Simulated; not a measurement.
# Li65O32 defect cell: nudged elastic band

The task, for Li65O32 defect cell: one run (nudged elastic band).

Computed with an electronic-structure code (DFT PBE, scalar-relativistic, plane waves, PAW, unless a step's input says otherwise).

### 1 Starting point

The structure is cubic, space group Pm-3m (No. 221). Conventional cell: a = 9.252 Å, b = 9.252 Å, c = 9.252 Å, α = 90.00°, β = 90.00°, γ = 90.00°. Around Li (site symmetry 3m) lie 4 O at 1.88 to 2.01 Å and 1 Li at 2.14 Å. Around Li (site symmetry m) lie 4 O at 1.99 to 2.07 Å and 6 Li at 2.25 to 2.32 Å. Li (site symmetry m) is surrounded by 4 O at 1.99 to 2.01 Å. Around Li (site symmetry 3m) lie 4 O at 1.99 to 2.00 Å. O (site symmetry 3m) is surrounded by 8 Li at 1.88 to 2.01 Å. Around O (site symmetry 4mm) lie 9 Li at 2.01 to 2.22 Å. O (site symmetry mm2) has 8 Li at 1.99 to 2.01 Å as nearest neighbours. Around O (site symmetry 4mm) lie 8 Li at 1.99 to 2.00 Å. Only part of the 9 independent sites is listed.

The input asks for a charge of +1 e on the cell.

As a file:

```xyz
97
Lattice="9.2521 0.0000 0.0000 0.0000 9.2521 0.0000 0.0000 0.0000 9.2521" Properties=species:S:1:pos:R:3 pbc="T T T"
Li    5.7029    1.0768    1.0768
Li    8.1753    3.5492    1.0768
Li    8.1753    1.0768    3.5492
Li    1.1719    1.1510    1.1510
Li    3.4541    3.4751    1.1510
Li    5.7770    5.7980    1.1510
Li    8.1011    8.0802    1.1510
Li    3.4541    1.1510    3.4751
Li    5.7029    3.5492    3.5492
Li    8.1011    5.7980    3.4751
Li    5.7770    1.1510    5.7980
Li    8.1011    3.4751    5.7980
Li    8.1011    1.1510    8.0802
Li    1.1610    5.7871    1.1526
Li    3.4650    8.0911    1.1526
Li    1.1719    3.4751    3.4751
Li    3.4650    5.7871    3.4734
Li    5.7770    8.0802    3.4751
Li    1.1610    1.1526    5.7871
Li    3.4650    3.4734    5.7871
Li    5.7787    5.7871    5.7871
Li    8.0995    8.0911    5.7871
Li    3.4650    1.1526    8.0911
Li    5.7770    3.4751    8.0802
Li    8.0995    5.7871    8.0911
Li    1.1610    8.0911    3.4734
Li    1.1600    5.7861    5.7861
Li    3.4660    8.0921    5.7861
Li    1.1610    3.4734    8.0911
Li    3.4660    5.7861    8.0921
Li    5.7787    8.0911    8.0911
Li    1.1600    8.0921    8.0921
Li    8.1753    3.5492    3.5492
Li    1.1610    5.7871    3.4734
Li    1.1610    3.4734    5.7871
Li    3.4541    3.4751    3.4751
Li    5.7770    5.7980    3.4751
Li    8.1011    8.0802    3.4751
Li    1.1719    1.1510    3.4751
Li    5.7770    3.4751    5.7980
Li    8.0995    5.7871    5.7871
Li    1.1600    8.0921    5.7861
Li    8.1011    3.4751    8.0802
Li    1.1600    5.7861    8.0921
Li    1.1719    3.4751    1.1510
Li    3.4650    8.0911    3.4734
Li    5.7029    1.0768    3.5492
Li    3.4660    5.7861    5.7861
Li    5.7787    8.0911    5.7871
Li    8.1011    1.1510    5.7980
Li    3.4650    3.4734    8.0911
Li    5.7787    5.7871    8.0911
Li    8.0995    8.0911    8.0911
Li    1.1610    1.1526    8.0911
Li    5.7029    3.5492    1.0768
Li    8.1011    5.7980    1.1510
Li    1.1610    8.0911    1.1526
Li    3.4650    1.1526    5.7871
Li    3.4660    8.0921    8.0921
Li    5.7770    1.1510    8.0802
Li    3.4650    5.7871    1.1526
Li    5.7770    8.0802    1.1510
Li    8.1753    1.0768    1.0768
Li    3.4541    1.1510    1.1510
O     4.6159   -0.0102   -0.0102
O     6.9391    2.3130    0.0932
O     6.9391    0.0932    2.3130
O     0.0102   -0.0102   -0.0102
O     2.3130    2.3130    0.0149
O     4.6159    4.6362   -0.0102
O     6.9391    6.9391    0.0149
O     2.3130    0.0149    2.3130
O     4.7193    2.3130    2.3130
O     6.9391    4.5328    2.3130
O     4.6159   -0.0102    4.6362
O     6.9391    2.3130    4.5328
O     6.9391    0.0149    6.9391
O     0.0102    4.6362   -0.0102
O     2.3130    6.9391    0.0063
O    -0.0932    2.3130    2.3130
O     2.3130    4.6112    2.3130
O     4.6409    6.9391    2.3130
O     0.0102   -0.0102    4.6362
O     2.3130    2.3130    4.6112
O     4.6159    4.6362    4.6362
O     6.9391    6.9391    4.6112
O     2.3130    0.0063    6.9391
O     4.6409    2.3130    6.9391
O     6.9391    4.6112    6.9391
O    -0.0149    6.9391    2.3130
O     0.0102    4.6362    4.6362
O     2.3130    6.9391    4.6198
O    -0.0149    2.3130    6.9391
O     2.3130    4.6198    6.9391
O     4.6323    6.9391    6.9391
O    -0.0063    6.9391    6.9391
Li    6.9391    2.3130    2.3130
```

It is the end of an earlier run, which began from a cell of the Crystallography Open Database.

### 2 Nudged elastic band: Li65O32 defect cell, no spin, charge +1

It takes the final geometry of an earlier run.

The input, input.yaml:

```yaml
crystal:
  lattice:
    - [9.2521015629, 0.0, 0.0]
    - [0.0, 9.2521015629, 0.0]
    - [0.0, 0.0, 9.2521015629]
  atoms:
    - { symbol: Li, position: [0.6163896039, 0.1163896039, 0.1163896039] }
    - { symbol: Li, position: [0.8836103961, 0.3836103961, 0.1163896039] }
    - { symbol: Li, position: [0.8836103961, 0.1163896039, 0.3836103961] }
    - { symbol: Li, position: [0.1266659504, 0.1243996815, 0.1243996815] }
    - { symbol: Li, position: [0.3733340496, 0.3756003185, 0.1243996815] }
    - { symbol: Li, position: [0.6243996815, 0.6266659504, 0.1243996815] }
    - { symbol: Li, position: [0.8756003185, 0.8733340496, 0.1243996815] }
    - { symbol: Li, position: [0.3733340496, 0.1243996815, 0.3756003185] }
    - { symbol: Li, position: [0.6163896039, 0.3836103961, 0.3836103961] }
    - { symbol: Li, position: [0.8756003185, 0.6266659504, 0.3756003185] }
    - { symbol: Li, position: [0.6243996815, 0.1243996815, 0.6266659504] }
    - { symbol: Li, position: [0.8756003185, 0.3756003185, 0.6266659504] }
    - { symbol: Li, position: [0.8756003185, 0.1243996815, 0.8733340496] }
    - { symbol: Li, position: [0.1254891028, 0.6254891028, 0.1245776004] }
    - { symbol: Li, position: [0.3745108972, 0.8745108972, 0.1245776004] }
    - { symbol: Li, position: [0.1266659504, 0.3756003185, 0.3756003185] }
    - { symbol: Li, position: [0.3745108972, 0.6254891028, 0.3754223996] }
    - { symbol: Li, position: [0.6243996815, 0.8733340496, 0.3756003185] }
    - { symbol: Li, position: [0.1254891028, 0.1245776004, 0.6254891028] }
    - { symbol: Li, position: [0.3745108972, 0.3754223996, 0.6254891028] }
    - { symbol: Li, position: [0.6245776004, 0.6254891028, 0.6254891028] }
    - { symbol: Li, position: [0.8754223996, 0.8745108972, 0.6254891028] }
    - { symbol: Li, position: [0.3745108972, 0.1245776004, 0.8745108972] }
    - { symbol: Li, position: [0.6243996815, 0.3756003185, 0.8733340496] }
    - { symbol: Li, position: [0.8754223996, 0.6254891028, 0.8745108972] }
    - { symbol: Li, position: [0.1254891028, 0.8745108972, 0.3754223996] }
    - { symbol: Li, position: [0.1253818969, 0.6253818969, 0.6253818969] }
    - { symbol: Li, position: [0.3746181031, 0.8746181031, 0.6253818969] }
    - { symbol: Li, position: [0.1254891028, 0.3754223996, 0.8745108972] }
    - { symbol: Li, position: [0.3746181031, 0.6253818969, 0.8746181031] }
    - { symbol: Li, position: [0.6245776004, 0.8745108972, 0.8745108972] }
    - { symbol: Li, position: [0.1253818969, 0.8746181031, 0.8746181031] }
    - { symbol: Li, position: [0.8836103961, 0.3836103961, 0.3836103961] }
    - { symbol: Li, position: [0.1254891028, 0.6254891028, 0.3754223996] }
    - { symbol: Li, position: [0.1254891028, 0.3754223996, 0.6254891028] }
    - { symbol: Li, position: [0.3733340496, 0.3756003185, 0.3756003185] }
    - { symbol: Li, position: [0.6243996815, 0.6266659504, 0.3756003185] }
    - { symbol: Li, position: [0.8756003185, 0.8733340496, 0.3756003185] }
    - { symbol: Li, position: [0.1266659504, 0.1243996815, 0.3756003185] }
    - { symbol: Li, position: [0.6243996815, 0.3756003185, 0.6266659504] }
    - { symbol: Li, position: [0.8754223996, 0.6254891028, 0.6254891028] }
    - { symbol: Li, position: [0.1253818969, 0.8746181031, 0.6253818969] }
    - { symbol: Li, position: [0.8756003185, 0.3756003185, 0.8733340496] }
    - { symbol: Li, position: [0.1253818969, 0.6253818969, 0.8746181031] }
    - { symbol: Li, position: [0.1266659504, 0.3756003185, 0.1243996815] }
    - { symbol: Li, position: [0.3745108972, 0.8745108972, 0.3754223996] }
    - { symbol: Li, position: [0.6163896039, 0.1163896039, 0.3836103961] }
    - { symbol: Li, position: [0.3746181031, 0.6253818969, 0.6253818969] }
    - { symbol: Li, position: [0.6245776004, 0.8745108972, 0.6254891028] }
    - { symbol: Li, position: [0.8756003185, 0.1243996815, 0.6266659504] }
    - { symbol: Li, position: [0.3745108972, 0.3754223996, 0.8745108972] }
    - { symbol: Li, position: [0.6245776004, 0.6254891028, 0.8745108972] }
    - { symbol: Li, position: [0.8754223996, 0.8745108972, 0.8745108972] }
    - { symbol: Li, position: [0.1254891028, 0.1245776004, 0.8745108972] }
    - { symbol: Li, position: [0.6163896039, 0.3836103961, 0.1163896039] }
    - { symbol: Li, position: [0.8756003185, 0.6266659504, 0.1243996815] }
    - { symbol: Li, position: [0.1254891028, 0.8745108972, 0.1245776004] }
    - { symbol: Li, position: [0.3745108972, 0.1245776004, 0.6254891028] }
    - { symbol: Li, position: [0.3746181031, 0.8746181031, 0.8746181031] }
    - { symbol: Li, position: [0.6243996815, 0.1243996815, 0.8733340496] }
    - { symbol: Li, position: [0.3745108972, 0.6254891028, 0.1245776004] }
    - { symbol: Li, position: [0.6243996815, 0.8733340496, 0.1243996815] }
    - { symbol: Li, position: [0.8836103961, 0.1163896039, 0.1163896039] }
    - { symbol: Li, position: [0.3733340496, 0.1243996815, 0.1243996815] }
    - { symbol: O, position: [0.4988979036, -0.0011020964, -0.0011020964] }
    - { symbol: O, position: [0.75, 0.25, 0.0100778007] }
    - { symbol: O, position: [0.75, 0.0100778007, 0.25] }
    - { symbol: O, position: [0.0011020964, -0.0011020964, -0.0011020964] }
    - { symbol: O, position: [0.25, 0.25, 0.0016066409] }
    - { symbol: O, position: [0.4988979036, 0.5011020964, -0.0011020964] }
    - { symbol: O, position: [0.75, 0.75, 0.0016066409] }
    - { symbol: O, position: [0.25, 0.0016066409, 0.25] }
    - { symbol: O, position: [0.5100778007, 0.25, 0.25] }
    - { symbol: O, position: [0.75, 0.4899221993, 0.25] }
    - { symbol: O, position: [0.4988979036, -0.0011020964, 0.5011020964] }
    - { symbol: O, position: [0.75, 0.25, 0.4899221993] }
    - { symbol: O, position: [0.75, 0.0016066409, 0.75] }
    - { symbol: O, position: [0.0011020964, 0.5011020964, -0.0011020964] }
    - { symbol: O, position: [0.25, 0.75, 0.0006761241] }
    - { symbol: O, position: [-0.0100778007, 0.25, 0.25] }
    - { symbol: O, position: [0.25, 0.4983933591, 0.25] }
    - { symbol: O, position: [0.5016066409, 0.75, 0.25] }
    - { symbol: O, position: [0.0011020964, -0.0011020964, 0.5011020964] }
    - { symbol: O, position: [0.25, 0.25, 0.4983933591] }
    - { symbol: O, position: [0.4988979036, 0.5011020964, 0.5011020964] }
    - { symbol: O, position: [0.75, 0.75, 0.4983933591] }
    - { symbol: O, position: [0.25, 0.0006761241, 0.75] }
    - { symbol: O, position: [0.5016066409, 0.25, 0.75] }
    - { symbol: O, position: [0.75, 0.4983933591, 0.75] }
    - { symbol: O, position: [-0.0016066409, 0.75, 0.25] }
    - { symbol: O, position: [0.0011020964, 0.5011020964, 0.5011020964] }
    - { symbol: O, position: [0.25, 0.75, 0.4993238759] }
    - { symbol: O, position: [-0.0016066409, 0.25, 0.75] }
    - { symbol: O, position: [0.25, 0.4993238759, 0.75] }
    - { symbol: O, position: [0.5006761241, 0.75, 0.75] }
    - { symbol: O, position: [-0.0006761241, 0.75, 0.75] }
    - { symbol: Li, position: [0.75, 0.25, 0.25] }
total_charge: 1
scf:
  occupations: { method: gaussian, width: 0.02 }
output:
  forces: true
  stress: false
  eigenvalues: true
hamiltonian:
  xc: pbe
kpoints:
  mp_grid: { grid: [1, 1, 1] }
neb:
  images: 3
  f_tol: 0.04
  initial_path: idpp
  final_atoms:
    - { symbol: Li, position: [0.6336103632, 0.1336103632, 0.1163896368] }
    - { symbol: Li, position: [0.8754891053, 0.3754891053, 0.1245776645] }
    - { symbol: Li, position: [0.8766658792, 0.1256002976, 0.3756002976] }
    - { symbol: Li, position: [0.1233341208, 0.1256002976, 0.1243997024] }
    - { symbol: Li, position: [0.3743997024, 0.3766658792, 0.1243997024] }
    - { symbol: Li, position: [0.6256002976, 0.6233341208, 0.1243997024] }
    - { symbol: Li, position: [0.8766658792, 0.8743997024, 0.1243997024] }
    - { symbol: Li, position: [0.3663896368, 0.1336103632, 0.3836103632] }
    - { symbol: Li, position: [0.6256002976, 0.3766658792, 0.3756002976] }
    - { symbol: Li, position: [0.8754891053, 0.6245108947, 0.3754223355] }
    - { symbol: Li, position: [0.6256002976, 0.1256002976, 0.6266658792] }
    - { symbol: Li, position: [0.8753818738, 0.3753818738, 0.6253818738] }
    - { symbol: Li, position: [0.8754891053, 0.1254223355, 0.8745108947] }
    - { symbol: Li, position: [0.1245108947, 0.6245108947, 0.1245776645] }
    - { symbol: Li, position: [0.3663896368, 0.8663896368, 0.1163896368] }
    - { symbol: Li, position: [0.1245108947, 0.3754891053, 0.3754223355] }
    - { symbol: Li, position: [0.3743997024, 0.6233341208, 0.3756002976] }
    - { symbol: Li, position: [0.6336103632, 0.8663896368, 0.3836103632] }
    - { symbol: Li, position: [0.1245108947, 0.1254223355, 0.6254891053] }
    - { symbol: Li, position: [0.3745776645, 0.3754891053, 0.6254891053] }
    - { symbol: Li, position: [0.6254223355, 0.6245108947, 0.6254891053] }
    - { symbol: Li, position: [0.8754891053, 0.8745776645, 0.6254891053] }
    - { symbol: Li, position: [0.3743997024, 0.1256002976, 0.8733341208] }
    - { symbol: Li, position: [0.6254223355, 0.3754891053, 0.8745108947] }
    - { symbol: Li, position: [0.8753818738, 0.6246181262, 0.8746181262] }
    - { symbol: Li, position: [0.1233341208, 0.8743997024, 0.3756002976] }
    - { symbol: Li, position: [0.1246181262, 0.6246181262, 0.6253818738] }
    - { symbol: Li, position: [0.3743997024, 0.8743997024, 0.6266658792] }
    - { symbol: Li, position: [0.1246181262, 0.3753818738, 0.8746181262] }
    - { symbol: Li, position: [0.3745776645, 0.6245108947, 0.8745108947] }
    - { symbol: Li, position: [0.6256002976, 0.8743997024, 0.8733341208] }
    - { symbol: Li, position: [0.1245108947, 0.8745776645, 0.8745108947] }
    - { symbol: Li, position: [0.8754891053, 0.3754891053, 0.3754223355] }
    - { symbol: Li, position: [0.1245108947, 0.6245108947, 0.3754223355] }
    - { symbol: Li, position: [0.1246181262, 0.3753818738, 0.6253818738] }
    - { symbol: Li, position: [0.3743997024, 0.3766658792, 0.3756002976] }
    - { symbol: Li, position: [0.6256002976, 0.6233341208, 0.3756002976] }
    - { symbol: Li, position: [0.8766658792, 0.8743997024, 0.3756002976] }
    - { symbol: Li, position: [0.1233341208, 0.1256002976, 0.3756002976] }
    - { symbol: Li, position: [0.6254223355, 0.3754891053, 0.6254891053] }
    - { symbol: Li, position: [0.8753818738, 0.6246181262, 0.6253818738] }
    - { symbol: Li, position: [0.1245108947, 0.8745776645, 0.6254891053] }
    - { symbol: Li, position: [0.8753818738, 0.3753818738, 0.8746181262] }
    - { symbol: Li, position: [0.1246181262, 0.6246181262, 0.8746181262] }
    - { symbol: Li, position: [0.1245108947, 0.3754891053, 0.1245776645] }
    - { symbol: Li, position: [0.3663896368, 0.8663896368, 0.3836103632] }
    - { symbol: Li, position: [0.6336103632, 0.1336103632, 0.3836103632] }
    - { symbol: Li, position: [0.3745776645, 0.6245108947, 0.6254891053] }
    - { symbol: Li, position: [0.6256002976, 0.8743997024, 0.6266658792] }
    - { symbol: Li, position: [0.8754891053, 0.1254223355, 0.6254891053] }
    - { symbol: Li, position: [0.3745776645, 0.3754891053, 0.8745108947] }
    - { symbol: Li, position: [0.6254223355, 0.6245108947, 0.8745108947] }
    - { symbol: Li, position: [0.8754891053, 0.8745776645, 0.8745108947] }
    - { symbol: Li, position: [0.1245108947, 0.1254223355, 0.8745108947] }
    - { symbol: Li, position: [0.6256002976, 0.3766658792, 0.1243997024] }
    - { symbol: Li, position: [0.8754891053, 0.6245108947, 0.1245776645] }
    - { symbol: Li, position: [0.1233341208, 0.8743997024, 0.1243997024] }
    - { symbol: Li, position: [0.3743997024, 0.1256002976, 0.6266658792] }
    - { symbol: Li, position: [0.3743997024, 0.8743997024, 0.8733341208] }
    - { symbol: Li, position: [0.6256002976, 0.1256002976, 0.8733341208] }
    - { symbol: Li, position: [0.3743997024, 0.6233341208, 0.1243997024] }
    - { symbol: Li, position: [0.6336103632, 0.8663896368, 0.1163896368] }
    - { symbol: Li, position: [0.8766658792, 0.1256002976, 0.1243997024] }
    - { symbol: Li, position: [0.3663896368, 0.1336103632, 0.1163896368] }
    - { symbol: O, position: [0.5, 0.0, 0.0100779359] }
    - { symbol: O, position: [0.7511020804, 0.2511020804, -0.0011020804] }
    - { symbol: O, position: [0.7399220641, 0.0, 0.25] }
    - { symbol: O, position: [0.0, 0.0, 0.0016067224] }
    - { symbol: O, position: [0.2488979196, 0.2511020804, -0.0011020804] }
    - { symbol: O, position: [0.5, 0.5, 0.0016067224] }
    - { symbol: O, position: [0.7511020804, 0.7488979196, -0.0011020804] }
    - { symbol: O, position: [0.2600779359, 0.0, 0.25] }
    - { symbol: O, position: [0.5, 0.2399220641, 0.25] }
    - { symbol: O, position: [0.7483932776, 0.5, 0.25] }
    - { symbol: O, position: [0.5, 0.0, 0.4899220641] }
    - { symbol: O, position: [0.7511020804, 0.2511020804, 0.5011020804] }
    - { symbol: O, position: [0.7483932776, 0.0, 0.75] }
    - { symbol: O, position: [0.0, 0.5, 0.000676201] }
    - { symbol: O, position: [0.2488979196, 0.7488979196, -0.0011020804] }
    - { symbol: O, position: [0.0, 0.2483932776, 0.25] }
    - { symbol: O, position: [0.2516067224, 0.5, 0.25] }
    - { symbol: O, position: [0.5, 0.7600779359, 0.25] }
    - { symbol: O, position: [0.0, 0.0, 0.4983932776] }
    - { symbol: O, position: [0.2488979196, 0.2511020804, 0.5011020804] }
    - { symbol: O, position: [0.5, 0.5, 0.4983932776] }
    - { symbol: O, position: [0.7511020804, 0.7488979196, 0.5011020804] }
    - { symbol: O, position: [0.2516067224, 0.0, 0.75] }
    - { symbol: O, position: [0.5, 0.2483932776, 0.75] }
    - { symbol: O, position: [0.749323799, 0.5, 0.75] }
    - { symbol: O, position: [0.0, 0.7516067224, 0.25] }
    - { symbol: O, position: [0.0, 0.5, 0.499323799] }
    - { symbol: O, position: [0.2488979196, 0.7488979196, 0.5011020804] }
    - { symbol: O, position: [0.0, 0.249323799, 0.75] }
    - { symbol: O, position: [0.250676201, 0.5, 0.75] }
    - { symbol: O, position: [0.5, 0.7516067224, 0.75] }
    - { symbol: O, position: [0.0, 0.750676201, 0.75] }
    - { symbol: Li, position: [0.5, 0.0, 0.25] }
```

Run with:

```
$ dft run input.yaml --threads 4 --pin off --max-ram 14336MiB --backend cpu --events-out ev --progress --plain --runs-dir out
```

Output:

```text
Warning: neb: disabling space-group detection — the band's intermediate images generally break the endpoint symmetry, so no spatial operation reduces the k-mesh or symmetrises the density, except that a semilocal band can use its path's symmetry ahead of convergence; time reversal is kept, so that k and −k are solved as one point where they differ and the mesh holds both, and exact exchange and, on two spinor components, a DFT+U term hold to it where the run has them: on two components no moment then forms, and a state that bears one, which a typed moment (crystal.atoms[].spin; refused beside efield: under a hybrid functional) reaches, can lie lower, under hf by electronvolts; crystal.symmetry.detect: false (a key that needs symmetry detection or time reversal refuses this as the deck is read) with time_reversal: false beside it drops time reversal too
Warning: RAYON_NUM_THREADS=4 ignored (pool sized by the plan → 4); use --threads N
Engine: dft, x86_64-unknown-linux-gnu
Pseudopotentials: kind: paw
Pseudopotential: Li, paw, valence charge 3, recommended cutoff 420 eV (normal), Li.paw
Pseudopotential: O, paw, valence charge 6, recommended cutoff 420 eV (normal), O.paw
Functional definition: PBE
  parameter kappa = 0.804
  parameter beta = 0.06672455060314922
  exchange = pbe_x(kappa = kappa, mu = beta*pi^2/3)
  correlation = pbe_c(beta = beta)
parallel-image band execution: 2 concurrent image workers
NEB image 0
```

### 3 More of the same log: direct

The log, continued, cut to the lines that bear on the results:

```text
Crystal: 97 atoms, lattice volume = 791.993 Å³
Basis set: ecut = 420 eV, 15515 PW (Γ), exchange–correlation on 128×128×128 points (8 copies of the dense FFT grid, shifted against one another)
Bands: 290, of which v1, the nominal top of the filled ones, is band 193 counted from 1 (192 counted from 0)
Symmetry: 1 space group operations
k-points: 1
[...]
SCF iter   1: F=—  HF=-31564.683202 eV  |F-HF|=—  |Δ(HF+E_count)|=         —  Δρ=5.05e-3  dr2=1.60e-1  ethr=1.77e-3  ⟨swp⟩=6.0  Hψ=1302  notcnv=0  defer=44
[...]
NEB image 4
[...]
NEB end point (image 0): max|allowed force component| = 1.096e-2 eV/Å (the criterion of neb.relax_end_points is 1.000e-2)
NEB end point (image 4): max|allowed force component| = 1.095e-2 eV/Å (the criterion of neb.relax_end_points is 1.000e-2)
NEB image 1
[...]
NEB image 2
[...]
NEB image 3
[...]
NEB iter  20: max|band force component| = 4.400e-2 eV/Å  barrier→ = 0.4815 eV  barrier← = 0.4815 eV  CI = image 3  Δτ_max = 0.0241 Å  (18 SCF iters)
NEB iter  21: max|band force component| = 1.647e-2 eV/Å  barrier→ = 0.4816 eV  barrier← = 0.4816 eV  CI = image 1  Δτ_max = 0.0000 Å  (252 SCF iters)
SCF converged after 6 iterations
Free energy (F): -31564.157999 eV
[...]
E sigma→0 (E₀):  -31564.157999 eV
Fermi energy:    5.471402 eV
[...]
--- Forces (eV/Å), atoms counted from 1 ---
  atom   1  Li     0.00226991     0.00210423    -0.00031645
  atom   2  Li    -0.00160923    -0.00120662     0.00112236
  atom   3  Li     0.00035543    -0.00030157    -0.00077239
  atom   4  Li    -0.00174803    -0.00006918     0.00100876
  atom   5  Li    -0.00038755    -0.00020341    -0.00082773
  atom   6  Li    -0.00075616    -0.00053377     0.00027716
  atom   7  Li     0.00105813    -0.00032604    -0.00024020
  atom   8  Li     0.00032936     0.00084193    -0.00094527
[...]
```

(Continued in part 2 of 2.)

Time and hardware: the PBE path search behind this (97 atoms in its input) needed 14 min (wall time) on 4 threads of Intel Xeon Platinum 8259CL (Skylake/Cascade Lake), with a peak memory of 2 GiB. The host was shared, so the time is rough. The program was a development build.
